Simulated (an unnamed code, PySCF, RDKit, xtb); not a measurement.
# Which structure has the formula C2H4BrCl?

Task: start from the formula C2H4BrCl, draw up candidate structures, narrow them down in stages, and characterise the one that lies lowest at 298.15 K.

Plan: many cheap relaxations first (GFN2-xTB), then density-functional screening, relaxation at B3LYP-D3(BJ)/def2-SVP, vibrations and a final energy. The numbers are computed, not measured.

4 further runs of the same task are left out: 4 set aside as unsound or not needed.

**1. Possible bonding patterns**

All bonding patterns within simple valence rules are listed by program: one Lewis structure each, at most two rings and one unusual centre or charged pair. O–O, O–halogen and N–halogen bonds and N–N–N chains are not drawn. That gives 2 candidates.

| label | SMILES | spin |
| --- | --- | --- |
| c243 | C[C@H](Cl)Br | singlet |
| c428 | ClCCBr | singlet |

Candidates are built by distance geometry, with a force field where one applies, in up to four conformers (letters a to d). 16 starts with atoms placed at random are added, to find patterns that the rules miss.

**2. Search with GFN2-xTB**

All 19 starts are relaxed the same way. One of them, c444 (atoms placed at random), in full:

start.xyz

```xyz
8
c444
C     -1.916180    -0.142720     1.148750
C      1.214350     0.797000     0.339790
Br     0.955140    -0.375310    -0.912780
Cl    -0.907450    -1.790160     0.438380
H     -0.292450    -0.558420     0.755650
H      0.775300    -0.775650     0.646990
H      0.193910     1.236040     0.114060
H      1.177550    -1.706900    -0.304230
```

Started as:

```
$ xtb start.xyz --gfn 2 --opt
```

The program printed, shortened:

```text
* xtb version 6.7.1
[...]
          :  # basis functions                  32          :
[...]
          :  # electrons                        26          :
[...]
          :  Hamiltonian                  GFN2-xTB          :
[...]
          :  net charge                          0          :
          :  unpaired electrons                  0          :
[...]
   *** convergence criteria satisfied after 18 iterations ***
[...]
   *** GEOMETRY OPTIMIZATION CONVERGED AFTER 57 ITERATIONS ***
[...]
   *** convergence criteria satisfied after 3 iterations ***
[...]
         ::                     SUMMARY                     ::
         :::::::::::::::::::::::::::::::::::::::::::::::::::::
         :: total energy             -14.686432870006 Eh    ::
         :: gradient norm              0.000476513662 Eh/a0 ::
         :: HOMO-LUMO gap              2.063202162415 eV    ::
         ::.................................................::
         :: SCC energy               -14.747430998769 Eh    ::
         :: -> isotropic ES            0.013391946603 Eh    ::
         :: -> anisotropic ES         -0.001489064195 Eh    ::
         :: -> anisotropic XC          0.002631481784 Eh    ::
         :: -> dispersion             -0.005241644502 Eh    ::
         :: repulsion energy           0.060998128764 Eh    ::
         :: add. restraining           0.000000000000 Eh    ::
         :: total charge              -0.000000000000 e     ::
         :::::::::::::::::::::::::::::::::::::::::::::::::::::
[...]
        13        2.0000           -0.3470285              -9.4431 (HOMO)
        14                         -0.2712072              -7.3799 (LUMO)
[...]
     #   Z          covCN         q      C6AA      α(0)
     1   6          2.712    -0.136    31.455     9.180
     2   6          2.728    -0.176    32.555     9.341
     3  35          1.953     0.014   184.642    21.909
     4  17          1.051    -0.208   105.731    15.731
     5   1          0.923     0.026     2.645     2.543
     6   1          1.731     0.153     1.363     1.823
     7   1          0.926     0.048     2.351     2.397
     8   1          0.871     0.279     0.777     1.380
[...]
     #   Z sym  total        # sym  WBO       # sym  WBO       # sym  WBO
 ---------------------------------------------------------------------------
     1   6      2.952 --     4      1.056     5      0.992     6      0.464
                             2      0.388
     2   6      3.105 --     3      1.127     7      0.957     6      0.502
                             1      0.388
     3  35      2.112 --     2      1.127     8      0.862
     4  17      1.194 --     1      1.056
     5   1      0.999 --     1      0.992
     6   1      0.977 --     2      0.502     1      0.464
     7   1      0.998 --     2      0.957
     8   1      0.922 --     3      0.862
 ---------------------------------------------------------------------------
[...]
molecular dipole:
                 x           y           z       tot (Debye)
 q only:        1.422      -0.116      -0.557
   full:        1.263      -0.521      -0.500       3.698
molecular quadrupole (traceless):
[...]
          | TOTAL ENERGY              -14.686432870006 Eh   |
          | GRADIENT NORM               0.000476513662 Eh/α |
          | HOMO-LUMO GAP               2.063202162415 eV   |
           -------------------------------------------------
[...]
```

**3. The minima found**

19 of the 19 relaxations converged; 4 ended on a minimum already found. 15 distinct structures remain:

| label | start | SMILES after | spin | energy (kcal/mol) | note |
| --- | --- | --- | --- | --- | --- |
| c428a | drawn and random | ClCCBr | singlet | 0.0 |  |
| c967 | random and drawn | C[C@H](Cl)Br | singlet | 0.2 |  |
| c195 | random and drawn | ClCCBr | singlet | 1.8 |  |
| c501 | random | Br.C=CCl | singlet | 21.2 | fell apart |
| c837 | random | Br.C=CCl | singlet | 21.6 | fell apart |
| c793 | random | C=CBr.Cl | singlet | 25.8 | fell apart |
| c625 | random | C=CBr.Cl | singlet | 27.6 | fell apart |
| c529 | random | Br.C#C.Cl | singlet | 56.8 | fell apart |
| c257 | random | Br.C#C.Cl | singlet | 58.0 | fell apart |
| c218 | random | [CH3][Cl][CH][Br] ‡ | singlet | 74.6 |  |
| c153 | random | [CH2][Br][CH2][Cl] ‡ | singlet | 86.6 |  |
| c580 | random | CBr.[CH]Cl | singlet | 87.1 | fell apart |
| c309 | random | [ClH][CH][H][CH][Br] ‡ | singlet | 161.5 | H-bridged |
| c444 | random | [Cl][CH][H][CH][BrH] ‡ | singlet | 165.6 | H-bridged |
| c858 | random | [CH2][BrH][CH][Cl] ‡ | singlet | 167.7 |  |

‡ marks the bonded skeleton alone, with all bonds drawn single: no Lewis structure was assigned that passes a check against the bond lengths.

**4. Single points on the low minima**

A choice of the minima (the low ones first, few conformers of a pattern, up to a cap) and the lowest that fell apart get a single point at r2SCAN-D4/def2-SVP on the tight-binding geometry, and one at HF/STO-3G for comparison. The lowest singlets are also tried as triplets at the same geometry (label ending in t). The first, c428a:

input.yaml

```yaml
crystal:
  periodic: [false, false, false]
  atoms:
    - symbol: C
      position_ang: [1.240139, -0.561401, -1.327280]
    - symbol: C
      position_ang: [1.217055, 0.949269, -1.308923]
    - symbol: Br
      position_ang: [3.039989, 1.625851, -1.430335]
    - symbol: Cl
      position_ang: [-0.437554, -1.165601, -1.211781]
    - symbol: H
      position_ang: [1.792398, -0.963552, -0.476911]
    - symbol: H
      position_ang: [1.662966, -0.944851, -2.256717]
    - symbol: H
      position_ang: [0.795249, 1.334424, -0.381505]
    - symbol: H
      position_ang: [0.673705, 1.354764, -2.161446]
basis:
  gaussian: {orbitals: def2-SVP}
hamiltonian: {xc: {name: r2SCAN}, dispersion: d4}
scf: {lower_state_search: off}
```

Started as:

```
$ dft run input.yaml --threads 1 --pin off --max-ram 2610MiB --events-out events.jsonl --progress --plain --runs-dir runs
```

The program printed, shortened:

```text
Warning: RAYON_NUM_THREADS=1 ignored (pool sized by the plan → 1); use --threads N
Functional definition: r2SCAN
  name "r2SCAN"
[...]
1088 factors; their error is unknown
[...]
mean field -84692.03034750 eV, -3112.3747089506 hartree, gradient 8.1e-6 eV, S^2 0.000000; 0 other end points of the search recorded, 0 dependent functions left out
reference -84692.03035468 eV, -3112.3747092144 hartree; 34, 34 occupied and 64, 64 virtual orbitals, 1088 factors
Total energy: -84692.07102374 eV, -3112.3762037747 hartree
Checks for a lower state left out: stability, starts, cluster_reference, orbital_swaps, neighbouring_geometries, increment
```

Run time: 3.6 s. Hardware: 1 thread of Arm Neoverse V1, shared host.

Relative energies in kcal/mol, each column from its lowest structure that stays in one piece:

| label | SMILES | spin | GFN2-xTB | HF/STO-3G | r2SCAN-D4/def2-SVP |
| --- | --- | --- | --- | --- | --- |
| c428a | ClCCBr | singlet | 0.0 | 0.0 | 0.0 |
| c967 | C[C@H](Cl)Br | singlet | 0.2 | 1.9 | 0.6 |
| c195 | ClCCBr | singlet | 1.8 | 1.4 | 1.5 |
| c501 | Br.C=CCl | singlet | 21.2 | 53.8 | 20.6 |
| c218 | [CH3][Cl][CH][Br] ‡ | singlet | 74.6 | 155.1 | 95.8 |
| c967t | C[C@H](Cl)Br | triplet | – | – | 123.5 |
| c428at | ClCCBr | triplet | – | – | 131.9 |

‡ marks the bonded skeleton alone, with all bonds drawn single: no Lewis structure was assigned that passes a check against the bond lengths.

**5. Refinement at B3LYP-D3(BJ)/def2-SVP**

3 candidates are relaxed at B3LYP-D3(BJ)/def2-SVP (chosen among the lowest in one piece). The first, c428a:

input.yaml, as its differences from that of step 4:

```diff
@@ -1 +1,3 @@
+basis:
+  gaussian: {orbitals: def2-SVP}
 crystal:
@@ -19,5 +21,4 @@
       position_ang: [0.673705, 1.354764, -2.161446]
-basis:
-  gaussian: {orbitals: def2-SVP}
-hamiltonian: {xc: {name: r2SCAN}, dispersion: d4}
-scf: {lower_state_search: off}
+hamiltonian: {xc: {name: B3LYP}, dispersion: d3bj}
+scf: {lower_state_search: "off"}
+relax: {f_tol: 0.003}
```

Started as:

```
$ dft run input.yaml --threads 1 --pin off --max-ram 2610MiB --events-out events.jsonl --progress --plain --runs-dir runs
```

The program printed, shortened:

```text
Warning: RAYON_NUM_THREADS=1 ignored (pool sized by the plan → 1); use --threads N
[...]
Functional definition: B3LYP
  name "B3LYP"
[...]
1048 factors; integrals over basis functions are off by at most 3.7e-4 eV
[...]
mean field -84695.51664045 eV, -3112.5028278535 hartree, gradient 6.4e-6 eV, S^2 0.000000; 0 other end points of the search recorded, 0 dependent functions left out
[...]
reference -84695.51687500 eV, -3112.5028364731 hartree; 34, 34 occupied and 64, 64 virtual orbitals, 1048 factors
relax step   1: F+E_penalty+E_count = -84695.85109301 eV  Δ(F+E_penalty+E_count) = +0.000e0 eV  max|allowed force component| = 4.454e-1 eV/Å  Δτ_max = 0.0000 Å  (13 SCF iters, accepted)
[...]
relax step   5: F+E_penalty+E_count = -84695.86355167 eV  Δ(F+E_penalty+E_count) = -7.560e-5 eV  max|allowed force component| = 1.125e-2 eV/Å  Δτ_max = 0.0016 Å  (13 SCF iters, accepted)
[...]
Total energy: -84695.86379078 eV, -3112.5155853928 hartree
Atom 0 at     1.238164    -0.562358    -1.326856 Å, force     0.000169     0.000017    -0.000021 eV/Å
Atom 1 at     1.218839     0.949890    -1.309291 Å, force    -0.000037     0.000267    -0.000065 eV/Å
Atom 2 at     3.056156     1.639406    -1.432591 Å, force     0.000087     0.000042     0.000016 eV/Å
Atom 3 at    -0.458185    -1.178068    -1.212880 Å, force    -0.000055     0.000084     0.000030 eV/Å
Atom 4 at     1.796419    -0.969176    -0.474065 Å, force    -0.000042    -0.000116    -0.000527 eV/Å
Atom 5 at     1.669581    -0.950061    -2.258505 Å, force     0.000027    -0.000127     0.000544 eV/Å
Atom 6 at     0.795069     1.340075    -0.376344 Å, force    -0.000091    -0.000113    -0.000173 eV/Å
Atom 7 at     0.667904     1.359194    -2.164368 Å, force    -0.000059    -0.000055     0.000195 eV/Å
Dipole moment:     0.003201    -0.004233    -0.000258 e Å
Checks for a lower state left out: stability, starts, cluster_reference, orbital_swaps, neighbouring_geometries, increment
```

Run time: 22 s. Hardware: 1 thread of Arm Neoverse V1, shared host.

Energy change by step (eV): 0.0000, -0.0102, -0.0121, -0.0124, -0.0125, -0.0125.

After the run. Bond lengths: C1–C2 1.512 Å, C2–Br3 1.966 Å, C1–Cl4 1.808 Å, C1–H5 1.097 Å, C1–H6 1.097 Å, C2–H7 1.096 Å, C2–H8 1.096 Å. Some angles: C1–C2–Br3 109.8°, C2–C1–Cl4 109.1°, C1–C2–H7 111.8°, C1–C2–H8 111.8°, Br3–C2–H7 106.8°, Br3–C2–H8 106.8°, C2–C1–H5 111.6°, C2–C1–H6 111.6°, Cl4–C1–H5 107.6°, Cl4–C1–H6 107.6°.

**6. The relaxed candidates**

| label | spin | r2SCAN-D4/def2-SVP (kcal/mol) | B3LYP-D3(BJ)/def2-SVP, relaxed (kcal/mol) | time |
| --- | --- | --- | --- | --- |
| c428a | singlet | 0.0 | 0.0 | 22 s |
| c967 | singlet | 0.6 | 1.1 | 23 s |
| c195 | singlet | 1.5 | 1.3 | 19 s |

c428a: Bond lengths: C1–C2 1.512 Å, C2–Br3 1.966 Å, C1–Cl4 1.808 Å, C1–H5 1.097 Å, C1–H6 1.097 Å, C2–H7 1.096 Å, C2–H8 1.096 Å. Some angles: C1–C2–Br3 109.8°, C2–C1–Cl4 109.1°, C1–C2–H7 111.8°, C1–C2–H8 111.8°, Br3–C2–H7 106.8°, Br3–C2–H8 106.8°, C2–C1–H5 111.6°, C2–C1–H6 111.6°, Cl4–C1–H5 107.6°, Cl4–C1–H6 107.6°.

c967: Bond lengths: C1–C2 1.512 Å, C1–Br3 1.973 Å, C1–Cl4 1.793 Å, C2–H5 1.101 Å, C1–H6 1.095 Å, C2–H7 1.100 Å, C2–H8 1.099 Å. Some angles: C2–C1–Br3 110.7°, C2–C1–Cl4 111.1°, Br3–C1–Cl4 110.8°, C1–C2–H5 109.3°, C1–C2–H7 110.0°, C1–C2–H8 110.6°, C2–C1–H6 112.9°, Br3–C1–H6 104.5°, Cl4–C1–H6 106.5°, H5–C2–H7 109.1°.

c195: Bond lengths: C1–C2 1.511 Å, C1–Br3 1.960 Å, C2–Cl4 1.798 Å, C1–H5 1.099 Å, C2–H6 1.101 Å, C2–H7 1.098 Å, C1–H8 1.097 Å. Some angles: C1–C2–Cl4 112.8°, C2–C1–Br3 113.0°, C1–C2–H6 109.0°, C1–C2–H7 111.5°, Cl4–C2–H6 107.0°, Cl4–C2–H7 107.5°, C2–C1–H5 109.9°, C2–C1–H8 111.5°, Br3–C1–H5 106.1°, Br3–C1–H8 106.5°.

**7. Vibrations and thermal terms**

The lowest few in one piece go on as finalists. Harmonic vibrations at B3LYP-D3(BJ)/def2-SVP test each finalist and give the zero-point energy and the thermal terms. The first, c428a:

input.yaml

```yaml
crystal:
  periodic: [false, false, false]
  atoms:
    - {symbol: C, position_ang: [1.238164, -0.562358, -1.326856]}
    - {symbol: C, position_ang: [1.218839, 0.949890, -1.309291]}
    - {symbol: Br, position_ang: [3.056156, 1.639406, -1.432591]}
    - {symbol: Cl, position_ang: [-0.458185, -1.178068, -1.212880]}
    - {symbol: H, position_ang: [1.796419, -0.969176, -0.474065]}
    - {symbol: H, position_ang: [1.669581, -0.950061, -2.258505]}
    - {symbol: H, position_ang: [0.795069, 1.340075, -0.376344]}
    - {symbol: H, position_ang: [0.667904, 1.359194, -2.164368]}
basis:
  gaussian:
    orbitals: def2-SVP
hamiltonian:
  xc: {name: B3LYP}
  dispersion: d3bj
scf:
  lower_state_search: off
phonons: {}
```

Started as:

```
$ dft run input.yaml --threads 1 --pin off --max-ram 2610MiB --events-out events.jsonl --progress --plain --runs-dir runs
```

The program printed, shortened:

```text
Warning: RAYON_NUM_THREADS=1 ignored (pool sized by the plan → 1); use --threads N
[... 2 set-up lines as earlier in the session ...]
[...]
1049 factors; integrals over basis functions are off by at most 3.1e-4 eV
[...]
mean field -84695.53157615 eV, -3112.5033767304 hartree, gradient 6.7e-6 eV, S^2 0.000000; 0 other end points of the search recorded, 0 dependent functions left out
[...]
reference -84695.53181222 eV, -3112.5033854058 hartree; 34, 34 occupied and 64, 64 virtual orbitals, 1049 factors
[...]
1049 factors; integrals over basis functions are off by at most 3.0e-4 eV
mean field -84695.53145376 eV, -3112.5033722327 hartree, gradient 2.6e-6 eV, S^2 0.000000; 0 other end points of the search recorded, 0 dependent functions left out
[...]
reference -84695.53168994 eV, -3112.5033809122 hartree; 34, 34 occupied and 64, 64 virtual orbitals, 1049 factors
[...]
Atom 1 at     1.218839     0.949890    -1.309291 Å, force    -0.000054     0.000263    -0.000068 eV/Å
Atom 2 at     3.056156     1.639406    -1.432591 Å, force     0.000090     0.000040     0.000014 eV/Å
Atom 3 at    -0.458185    -1.178068    -1.212880 Å, force    -0.000056     0.000086     0.000030 eV/Å
Atom 4 at     1.796419    -0.969176    -0.474065 Å, force    -0.000043    -0.000117    -0.000521 eV/Å
Atom 5 at     1.669581    -0.950061    -2.258505 Å, force     0.000019    -0.000120     0.000553 eV/Å
Atom 6 at     0.795069     1.340075    -0.376344 Å, force    -0.000092    -0.000115    -0.000175 eV/Å
Atom 7 at     0.667904     1.359194    -2.164368 Å, force    -0.000051    -0.000056     0.000201 eV/Å
Dipole moment:     0.003202    -0.004233    -0.000258 e Å
Vibrations: 112.50 195.87 246.60 638.12 736.61 771.58 964.36 1073.16 1106.27 1209.49 1275.44 1302.90 1464.37 1471.94 3097.80 3110.34 3164.80 3189.54 cm⁻¹, zero-point energy 1.557967 eV
Checks for a lower state left out: stability, starts, cluster_reference, orbital_swaps, neighbouring_geometries, increment
```

Wall time 2.6 min (1 thread of Arm Neoverse V1, shared host).

**8. Zero-point energy and free-energy terms**

At 298.15 K and 1 atm, ideal gas, rigid rotor and harmonic oscillator:

| label | SMILES | spin | point group | lowest mode (cm⁻¹) | zero-point (kcal/mol) | G − E (kcal/mol) |
| --- | --- | --- | --- | --- | --- | --- |
| c428a | ClCCBr | singlet | Cs | 112 | 35.9 | 17.0 |
| c967 | C[C@H](Cl)Br | singlet | C1 | 220 | 35.5 | 16.4 |
| c195 | ClCCBr | singlet | C1 | 103 | 35.9 | 16.6 |

Chiral structures get −RT ln 2 for their mirror image.

**9. Energies at the top level**

Single points at CCSD(T)/def2-SVP + MP2/def2-TZVPP - MP2/def2-SVP on the refined geometries decide the order.

c428a, CCSD(T)/def2-SVP:

input.yaml, as its differences from that of step 7:

```diff
@@ -14,7 +14,4 @@
     orbitals: def2-SVP
-hamiltonian:
-  xc: {name: B3LYP}
-  dispersion: d3bj
-scf:
-  lower_state_search: off
-phonons: {}
+correlation:
+  method: ccsd_t
+  frozen_orbitals: {H: 0, C: 1, Br: 9, Cl: 5}
```

Started as:

```
$ dft run input.yaml --threads 1 --pin off --max-ram 2610MiB --events-out events.jsonl --progress --plain --runs-dir runs
```

The program printed, shortened:

```text
Warning: RAYON_NUM_THREADS=1 ignored (pool sized by the plan → 1); use --threads N
Functional definition: HF
  name "HF"
[...]
964 factors; integrals over basis functions are off by at most 1.1e-3 eV
[...]
mean field -84612.75234682 eV, -3109.4612961620 hartree, gradient 6.4e-6 eV, S^2 0.000000; 0 other end points of the search recorded, 0 dependent functions left out
16 core orbitals not correlated: weight in the atoms' cores, before any rotation towards them, 1.000 or more for the frozen orbitals, at most 0.000 for the correlated occupied ones
reference -84612.75234682 eV, -3109.4612961620 hartree; 18, 18 occupied and 64, 64 virtual orbitals, 964 factors
second order -17.67885589 eV of doubles, -0.00000000 eV of singles
cycle   1  -18.22576203 eV  change   -5.5e-1 eV  update   8.0e-2
[...]
cycle   8  -18.70682104 eV  change   -1.5e-5 eV  update   2.6e-5
perturbative correction -0.49459837 eV, -0.0181761550 hartree
Total energy: -84631.95376623 eV, -3110.1669353103 hartree
```

It took 17 s on 1 thread of Arm Neoverse V1, shared host.

**10. c428a at MP2/def2-TZVPP**

input.yaml, as its differences from that of step 9:

```diff
@@ -13,5 +13,7 @@
   gaussian:
-    orbitals: def2-SVP
+    orbitals: def2-TZVPP
+magnetization:
+  spin_polarized: false
 correlation:
-  method: ccsd_t
+  method: mp2
   frozen_orbitals: {H: 0, C: 1, Br: 9, Cl: 5}
```

Started as:

```
$ dft run input.yaml --threads 1 --pin off --max-ram 2610MiB --events-out events.jsonl --progress --plain --runs-dir runs
```

The program printed:

```text
Warning: RAYON_NUM_THREADS=1 ignored (pool sized by the plan → 1); use --threads N
[... 2 set-up lines as earlier in the session ...]
  exchange = exact_x
  correlation = 0
1261 factors; integrals over basis functions are off by at most 9.0e-4 eV
mean field evaluation 1: about -84626.6523 eV, gradient 1.9e1 eV
mean field evaluation 2: about -84626.8503 eV, gradient 1.9e1 eV
mean field evaluation 4: about -84628.0931 eV, gradient 1.7e0 eV
mean field evaluation 8: about -84628.1042 eV, gradient 2.0e-1 eV
mean field -84628.10443488 eV, -3110.0254749926 hartree, gradient 1.7e-6 eV, S^2 0.000000; 0 other end points of the search recorded, 0 dependent functions left out
16 core orbitals not correlated: weight in the atoms' cores, before any rotation towards them, 1.000 or more for the frozen orbitals, at most 0.000 for the correlated occupied ones
reference -84628.10443488 eV, -3110.0254749926 hartree; 18, 18 occupied and 174, 174 virtual orbitals, 1261 factors
second order -22.12999489 eV of doubles, -0.00000000 eV of singles
Total energy: -84650.23442978 eV, -3110.8387373046 hartree
```

Run time: 11 s. Hardware: 1 thread of Arm Neoverse V1, shared host.

**11. c967 at CCSD(T)/def2-SVP**

input.yaml

```yaml
crystal:
  periodic: [false, false, false]
  atoms:
    - {symbol: C, position_ang: [0.320171, -0.678381, 0.038180]}
    - {symbol: C, position_ang: [-1.188859, -0.764732, 0.066972]}
    - {symbol: Br, position_ang: [1.101579, -1.597354, 1.598990]}
    - {symbol: Cl, position_ang: [0.868308, 1.027601, -0.036876]}
    - {symbol: H, position_ang: [-1.599333, -0.276659, -0.830795]}
    - {symbol: H, position_ang: [0.759100, -1.185265, -0.827293]}
    - {symbol: H, position_ang: [-1.506030, -1.817981, 0.080529]}
    - {symbol: H, position_ang: [-1.587785, -0.259829, 0.957993]}
basis:
  gaussian:
    orbitals: def2-SVP
correlation:
  method: ccsd_t
  frozen_orbitals: {H: 0, C: 1, Br: 9, Cl: 5}
```

Started as:

```
$ dft run input.yaml --threads 1 --pin off --max-ram 2610MiB --events-out events.jsonl --progress --plain --runs-dir runs
```

The program printed, shortened:

```text
Warning: RAYON_NUM_THREADS=1 ignored (pool sized by the plan → 1); use --threads N
[... 2 set-up lines as earlier in the session ...]
[...]
965 factors; integrals over basis functions are off by at most 1.1e-3 eV
[...]
mean field -84612.58748788 eV, -3109.4552377080 hartree, gradient 3.0e-6 eV, S^2 0.000000; 0 other end points of the search recorded, 0 dependent functions left out
16 core orbitals not correlated: weight in the atoms' cores, before any rotation towards them, 1.000 or more for the frozen orbitals, at most 0.000 for the correlated occupied ones
reference -84612.58748788 eV, -3109.4552377080 hartree; 18, 18 occupied and 64, 64 virtual orbitals, 965 factors
second order -17.82407406 eV of doubles, -0.00000000 eV of singles
cycle   1  -18.31524221 eV  change   -4.9e-1 eV  update   8.3e-2
[...]
cycle   8  -18.80899541 eV  change   -1.8e-5 eV  update   3.1e-5
perturbative correction -0.51165071 eV, -0.0188028167 hartree
Total energy: -84631.90813401 eV, -3110.1652583570 hartree
```

Wall time 17 s (1 thread of Arm Neoverse V1, shared host).

[end of part 1 of 2]
